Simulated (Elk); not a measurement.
ZnBr, 2 atoms in the cell. The structure is hexagonal, space group P6/mmm (No. 191). Conventional cell: a = 4.919 Å, b = 4.919 Å, c = 4.986 Å, α = 90.00°, β = 90.00°, γ = 120.00°. Zn (site symmetry 6/mmm) is surrounded by 2 Br at 2.49 Å. Around Br (site symmetry 6/mmm) lie 2 Zn at 2.49 Å. The cell was built by a generator and needn't be a form met in nature.

* Program: Elk 11.2.3 (patched build)
* Task: band structure
* Functional: BLYP
* Potentials or basis: APW+lo converged
* rgkmax: 10
* k mesh: 6 × 6 × 6
* Occupations: fermi-dirac, width 0.05 eV
* Spin: no spin polarisation
* Band path: G-M-K-G-A-L-H-A
* tasks: [0, 21]
* Muffin-tin radii: Br 2.2, Zn 2.2 bohr
* gmaxvr: 20
* lmaxapw: 10
* lmaxo: 10
* nrmtscf: 1.5
* nxlo: 2
* lorbcnd: yes
* nempty: 8
* epspot: 1e-06
* epsengy: 1e-05
* maxscl: 120
* tforce: yes

Potentials or basis: APW+lo converged.

Run with:

```sh
$ OMP_NUM_THREADS=2 elk
```

Hardware: 2 threads of Arm Neoverse V1, on a shared host.

Q: Estimate the wall time of this run.

A: Run time: 13 min on 2 threads of Arm Neoverse V1, on a shared host, peak memory 0.61 GiB. Counts: scf iterations 18, k points 80, basis 1423.
